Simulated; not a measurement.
# PtSO (1T monolayer (Janus) type, one sheet): optics runs under varied settings, part 3 of 3

Aim: run 3 optics inputs for PtSO (1T monolayer (Janus) type, one sheet) as typed, and read from each log whether it ends well.

Plane waves, PAW; the settings change from run to run, as each input shows; one sheet in a cell with vacuum, so ε is a mean over the cell's height; no spin-orbit coupling unless a run is so named. The steps go on from the part before.

## (4) Try 3

input.yaml

```yaml
crystal:
  lattice:
    - [3.3429149168, 0.0, 0.0]
    - [-1.6714574584, 2.8950492407, 0.0]
    - [0.0, 0.0, 29.1078253048]
  atoms:
    - { symbol: Pt, position: [0.0, 0.0, 0.3119033094] }
    - { symbol: O, position: [0.3333333333, 0.6666666667, 0.3450409456] }
    - { symbol: S, position: [0.6666666667, 0.3333333333, 0.2706413587] }
  periodic: [true, true, false]
kpoints:
  mp_grid: { grid: [12, 12, 1] }
hamiltonian:
  xc: pbe
scf:
  occupations: { method: fixed }
output:
  optics:
    e_range: [0, 6]
    de: 0.2
    sigma: 0.03
    scissors: 0
    scheme: fermi_dirac
    bands: { spectra_wanted_up_to: 6 }
  write_density: true
  write_potential: true
  elf: true
  volumetric_format: npy
```

Launch:

```console
> dft run input.yaml --threads 2 --pin off --max-ram 20275MiB --backend cpu --events-out ev --progress --plain --runs-dir out
```

What it wrote:

```text
Engine: dft, x86_64-unknown-linux-gnu
Pseudopotentials: kind: paw
Pseudopotential: Pt, paw, valence charge 18, recommended cutoff 420 eV (normal), Pt.paw
Pseudopotential: O, paw, valence charge 6, recommended cutoff 420 eV (normal), O.paw
Pseudopotential: S, paw, valence charge 6, recommended cutoff 420 eV (normal), S.paw
Functional definition: PBE
  parameter kappa = 0.804
  parameter beta = 0.06672455060314922
  exchange = pbe_x(kappa = kappa, mu = beta*pi^2/3)
  correlation = pbe_c(beta = beta)
Crystal: 3 atoms, lattice volume = 281.703 Å³
Basis set: ecut = 420 eV, 5581 PW (Γ)
Bands: 19, of which v1, the nominal top of the filled ones, is band 15 counted from 1 (14 counted from 0)
Symmetry: 6 space group operations
Space group: P3m1 (ITA 156), of the structure as read, at distance tolerance 6.6e-5 Å
k-points: 19 of 144 (time reversal used)
Non-local potential: Pt, projectors of the file, l = 0: 3, l = 1: 2, l = 2: 2, l = 3: 1
Non-local potential: O, projectors of the file, l = 0: 2, l = 1: 2, l = 2: 1
Non-local potential: S, projectors of the file, l = 0: 2, l = 1: 2, l = 2: 2
PAW form: soft (Blöchl's): semilocal exchange-correlation on the pseudo side does not see the compensation charge
PAW one-centre angular grid: Pt, 590 points (default); XC on 64 Gauss nodes
PAW one-centre angular grid: O, 110 points (default); XC on 64 Gauss nodes
PAW one-centre angular grid: S, 110 points (default); XC on 64 Gauss nodes
Initial density: superposition of atomic densities (neutral atoms: chi_scale 0, normalization atom), corrected by the library's trained network
Initial wavefunctions: pseudopotential atomic-orbital guess
Functional: x = pbe(κ = 0.804, μ = 0.2195149727645171), c = pbe(β = 0.06672455060314922)
SCF iter   1: F=—  HF=-13990.996251 eV  |F-HF|=—  |Δ(HF+E_count)|=         —  Δρ=2.36e-3  dr2=3.52e-2  ethr=1.77e-3  ⟨swp⟩=7.8  Hψ=2357  notcnv=0  defer=38
preconditioner: auto → none  [insulator: Δε(μ)=1.349 eV  Ē_g=10.210 eV  n_scr=16 (ndim 8)  ℏωp=10.4 eV  f_vac=0.809  ε∞_Penn≈2.0]
SCF iter   2: F=—  HF=-13991.028625 eV  |F-HF|=—  |Δ(HF+E_count)|=   3.24e-2  Δρ=6.02e-3  dr2=4.11e-1  ethr=1.17e-4  ⟨swp⟩=4.6  Hψ=1047  notcnv=0  defer=38
SCF iter   3: F=—  HF=-13990.996294 eV  |F-HF|=—  |Δ(HF+E_count)|=   3.23e-2  Δρ=2.42e-3  dr2=4.35e-2  ethr=1.17e-4  ⟨swp⟩=4.6  Hψ=772  notcnv=0  defer=38
SCF iter   4: F=—  HF=-13990.992708 eV  |F-HF|=—  |Δ(HF+E_count)|=   3.59e-3  Δρ=6.99e-4  dr2=2.63e-3  ethr=1.17e-4  ⟨swp⟩=2.5  Hψ=624  notcnv=0  defer=38
SCF iter   5: F=—  HF=-13990.992669 eV  |F-HF|=—  |Δ(HF+E_count)|=   3.93e-5  Δρ=2.42e-4  dr2=9.96e-5  ethr=8.76e-6  ⟨swp⟩=3.4  Hψ=758  notcnv=0  defer=38
SCF iter   6: F=—  HF=-13990.992808 eV  |F-HF|=—  |Δ(HF+E_count)|=   1.39e-4  Δρ=6.84e-5  dr2=1.01e-5  ethr=3.32e-7  ⟨swp⟩=3.6  Hψ=842  notcnv=0  defer=38
SCF iter   7: F=—  HF=-13990.992828 eV  |F-HF|=—  |Δ(HF+E_count)|=   2.02e-5  Δρ=2.18e-5  dr2=9.40e-7  ethr=3.38e-8  ⟨swp⟩=3.4  Hψ=745  notcnv=0  defer=38
SCF iter   8: F=—  HF=-13990.992661 eV  |F-HF|=—  |Δ(HF+E_count)|=   1.68e-4  Δρ=5.87e-6  dr2=4.77e-8  ethr=3.13e-9  ⟨swp⟩=3.4  Hψ=795  notcnv=0  defer=38
SCF iter   9: F=—  HF=-13990.992661 eV  |F-HF|=—  |Δ(HF+E_count)|=   3.90e-8  Δρ=1.76e-6  dr2=4.81e-9  ethr=1.59e-10  ⟨swp⟩=3.4  Hψ=767  notcnv=0  defer=38
SCF iter  10: F=—  HF=-13990.992661 eV  |F-HF|=—  |Δ(HF+E_count)|=   1.74e-9  Δρ=3.89e-7  dr2=2.85e-10  ethr=1.60e-11  ⟨swp⟩=3.1  Hψ=729  notcnv=0  defer=38
SCF iter  11: F=—  HF=-13990.992661 eV  |F-HF|=—  |Δ(HF+E_count)|=  1.20e-10  Δρ=9.95e-8  dr2=1.21e-11  ethr=1.00e-12  ⟨swp⟩=3.7  Hψ=860  notcnv=0  defer=38
SCF iter  12: F=-13990.992661 eV  HF=-13990.992661 eV  |F-HF|=2.18e-11  |Δ(HF+E_count)|=  2.36e-11  Δρ=2.92e-8  dr2=1.47e-12  ethr=1.00e-12  ⟨swp⟩=15.3  Hψ=2094  notcnv=0
SCF 1 converged in 12 iterations: F = -13990.992661 eV  dr2 = 1.47e-12
NSCF: frozen V_eff on 19 k-points
Optics k sum: 0 of 19 k-points
[...]
NSCF: frozen V_eff on 1 k-points
NSCF: frozen V_eff on 1 k-points
NSCF: frozen V_eff on 1 k-points
WARN: The output density's exchange-correlation potential varies sharply where the density is thin. Do not read a vacuum level from v_tot or v_xc, or from such a field of the output density. On a cell that repeats whose density bears no net charge and no dipole along the vacuum's axis use v_es (v_loc + v_h of the components); under efield.dipole_correction with no amplitude use v_es + v_field, which holds any external_charges[].barrier, or the levels of the report's work_function block, which leave it out; under a non-zero efield.amplitude the vacuum is tilted and has no level; on a cell that repeats and bears such a dipole with no correction it is tilted too, and efield.dipole_correction with no amplitude gives each side of its ramp a level where efield: is served; in a cell that repeats whose density bears a net charge (total_charge, or a fill off its count) it is curved and has none; of a slab under crystal.periodic whose density bears no net charge use v_es, which has a level on each side, short of where the two are joined; of another it falls or rises all the way out and has none; of a slab beside external_charges read slab_vacuum_level instead, which it has where they leave it neutral. The grid or the basis barely resolves most such structure, and the values can differ between equally converged runs; as a rule a tighter scf.convergence.dr2_threshold does not remove it. Where the density itself ripples (under the LDA too) a higher basis.ecutwfc lessens it. The files hold the spikes' plane waves up to the density's cutoff. Files: v_tot_of_output_density and the like, and their columns of v_z.tsv (output.write_potential); v_xc_of_output_density and the like, and their columns of v_comp_z.tsv (output.write_potential_components). Measured: with its Gaussian average of σ = 0.25 Å subtracted twice, the exchange-correlation potential is over 0.1 eV at 1855 of the grid points where the equally averaged density (valence and model cores) is under 1e-3 e/Å³, and 2.02 eV at the most among them, at an averaged density of 7.3e-4 e/Å³. The input density's (outcome.potential() and, of a run that writes arrays, v_tot and v_xc) is over 0.1 eV, so measured, at 1855 points of its own thin density, 2.02 eV at the most. See output.write_potential in the manual, Limitations
WARN: output.optics: on 2 of the rows wanted, those up to 6.000 eV, the energy-loss function is not bounded in the bands left out, and is left empty along some axis. In full: what the bands over the 23 summed would add to eps1, eps2 and the energy-loss function is held between a lower and an upper bound (25 Lanczos steps). eps1, eps2 and their loss function (loss_summed_bands) are given on every row as the summed bands alone make them. Along an axis, on a row where the two bounds hold the loss function to about 1 % of the greater of itself and 0.5 % of |1/eps|, its cell (loss_completed) is given, with the completed eps1 and eps2 that it is formed of (a cell that is left empty reads nan in the table and null in the record). The two bounds hold it so along every axis on 29 of the 31 rows up to 6.000 eV; on the other 2, the lowest at 5.000 eV, those cells are left empty along some axis; the steps ended with no row wanted left that a further step could bound, as where the summed bands' own error is too great, or, of a sum inside the cells of its k-points, where these part, or are assumed to part, too far in what the bands left out add (a denser output.optics.nscf_kmesh narrows that). The run works to bound the rows up to 6.000 eV and no higher ones: a peak of the loss function over that energy may be left empty with no warning. To have the run work for it, set output.optics.bands.spectra_wanted_up_to to a higher energy. perfect_screening_sum, loss_f_sum_n_eff and, beside carriers, perfect_screening_limit are those of loss_summed_bands: over the bounded function the two sums would run over rows that are not all bounded, and lack what the bands left out lay past the top of the energy grid. Bounded is said of the bands left out alone, which are those that the basis at basis.ecutwfc holds: it says nothing of that cutoff, of the k-point mesh, of what the sum inside its cells errs by (eps2_relative_error), of the factors of all_electron_strengths, nor of how far the SCF is converged. The bands left out are taken at the k-points, and what their mean over the points' cells stands off that by is in neither bound: the run's estimate of it, which the test of a row counts in, is 0.40 % of |eps| at the most among the values given; where the mean stood off by over 0.5 % the points' spread read 0.1 to 3 times that
SCF converged after 12 iterations
Free energy (F): -13990.992661 eV
Harris-Foulkes:  -13990.992661 eV  (|F-HF|=2.18e-11)
Internal energy: -13990.992661 eV  (E = F + TS)
E sigma→0 (E₀):  -13990.992661 eV
Fermi energy:    -6.636062 eV
--- Per-component energies (eV) ---
  E_band       = -836.336277
  E_kinetic    = 916.362222
  E_local      = -55599.674194  (includes V_loc(G=0)·N_el)
  E_nonlocal   = 275.263483
  E_hartree    = 27191.086688
  E_xc         = -431.782237
  E_vxc        = -483.203728  (∫ρ·V_xc dr)
  E_paw        = -10210.842944  (= ΣΔE_a)
  E_vpaw       = -327.259900  (= ΣTr[D̂ρ^β])
  E_aug_tail   = 0.002453  (compensation charges beyond the density's cutoff)
  E_ewald      = 23868.591869
  E_smearing   = -0.000000  (= −TS)
  E_closure    = 0.000000  (closes the sum)
  Σ components = -13990.992661   (vs F -13990.992661, Δ=0.00e0)
--- Band table (eV; the first three rows and the last of 19) ---
  k-point 0: bands = ["-105.4841", "-59.7216", "-59.7216", "-59.5690", "-24.1844", "-20.5301", "-12.9847", "-12.9847", "-12.4731", "-9.6415", "-9.6415", "-8.2295", "-7.7131", "-7.7131", "-6.9943", "-3.2881", "-3.2881", "-2.0016", "-0.9355"]
  k-point 1: bands = ["-105.4840", "-59.7249", "-59.7224", "-59.5685", "-24.1397", "-20.5195", "-13.0056", "-12.9160", "-12.3254", "-9.8669", "-9.7688", "-8.2574", "-7.8552", "-7.5981", "-6.7966", "-3.6624", "-3.3874", "-1.8015", "-0.7705"]
  k-point 2: bands = ["-105.4838", "-59.7336", "-59.7246", "-59.5673", "-24.0220", "-20.4737", "-12.9753", "-12.7305", "-12.0191", "-10.4549", "-10.0140", "-8.5235", "-7.6828", "-7.4174", "-6.6361", "-4.4165", "-3.5979", "-1.2934", "-0.3150"]
  k-point 18: bands = ["-105.4827", "-59.7552", "-59.7550", "-59.5617", "-23.5981", "-19.7619", "-12.9988", "-12.4100", "-11.6937", "-10.6068", "-10.1951", "-9.7376", "-8.5150", "-7.6502", "-6.9788", "-5.3314", "-3.6296", "0.6554", "1.9000"]
```

It took 58 s on 2 threads of AMD EPYC 7R13 (Zen 3), shared host; peak memory 0.95 GiB.

From the head of optics.tsv:

```
# eps_inf(xx yy zz) = 3.127187 3.127187 1.980500
# eps_inf_bands = all
# eps_inf_summed_bands(xx yy zz) = 2.978505 2.978505 1.816310
# eps_inf_completed(xx yy zz) = 3.127187 3.127187 1.980500
# eps2_relative_error = 0.0018
# eps_inf_relative_error = 0.0055
# f_sum_n_eff(xx yy zz) = 10.363252 10.363252 8.494194 of n_electrons = 30.000000
# n_bands = 23
# n_bands_set_by = photon_energy
# valid_up_to_ev = 7.783376
# least_direct_gap_ev = 1.647420e0 at k(fractional) = 0.333333 0.333333 0.000000, k_point = 18, channel = 0, bands = 14 15 (counted from 0)
```

The dielectric function from optics.tsv (yy equals xx), one row in 2 (narrow peaks fall between the rows):

```tsv
E (eV)	ε₂ xx	ε₂ zz	ε₁ xx	ε₁ zz
1.00	0.00	0.00	3.23	1.89
1.40	0.00	0.00	3.64	2.01
1.80	1.69	0.52	4.84	2.21
2.20	0.57	0.27	3.58	1.72
2.60	2.27	0.29	4.50	1.84
3.00	4.32	0.32	2.56	2.04
3.40	3.12	0.53	1.24	2.15
3.80	3.24	0.98	1.04	1.89
4.20	1.98	1.30	0.12	1.22
4.60	1.20	0.32	0.03	1.03
5.00	0.59	0.16	0.05	1.51
5.40	1.37	0.31	-0.27	1.85
5.80	0.61	1.30	0.86	3.11
```

The columns hold the bands summed alone, whose ε₁ at zero energy is 2.98 (xx, yy), 1.82 (zz), below the completed ε∞ of 3.13 (xx, yy), 1.98 (zz).

Tallest peaks of ε₂ (mean of the periodic axes): 4.3 at 3.00 eV, 3.2 at 3.80 eV, 2.2 at 4.40 eV.

## (5) Summary

The summary covers parts 1 to 3.

| try | settings | ended | result | time |
| --- | --- | --- | --- | --- |
| 1 | LDA, 12×12×1, fermi-dirac width 0.25 eV, scissors 0.6 eV | converged | ε∞ 2.93 (xx, yy), 1.90 (zz); tallest peak of ε₂: 3.3 at 3.80 eV | 81 s |
| 2 | r2SCAN, 6×6×1, gaussian width 0.25 eV, scissors 0 eV | converged | ε∞ 2.80 (xx, yy), 1.89 (zz); tallest peak of ε₂: 5.1 at 3.40 eV | 19 s |
| 3 | PBE, 12×12×1, fermi-dirac width 0.03 eV, scissors 0 eV | converged | ε∞ 3.13 (xx, yy), 1.98 (zz); tallest peak of ε₂: 4.3 at 3.00 eV | 58 s |

3 converged. Among the runs without a faulty setting ε∞ spans 2.80 (r2SCAN, scissors 0 eV) to 3.13 (PBE, scissors 0 eV); meshes, bands summed and other settings differ too, as the inputs show. For a sheet, ε refers to the whole height of the cell: in the plane ε − 1 falls as one over that height. These values shouldn't be quoted for the material: the settings weren't chosen for accuracy.
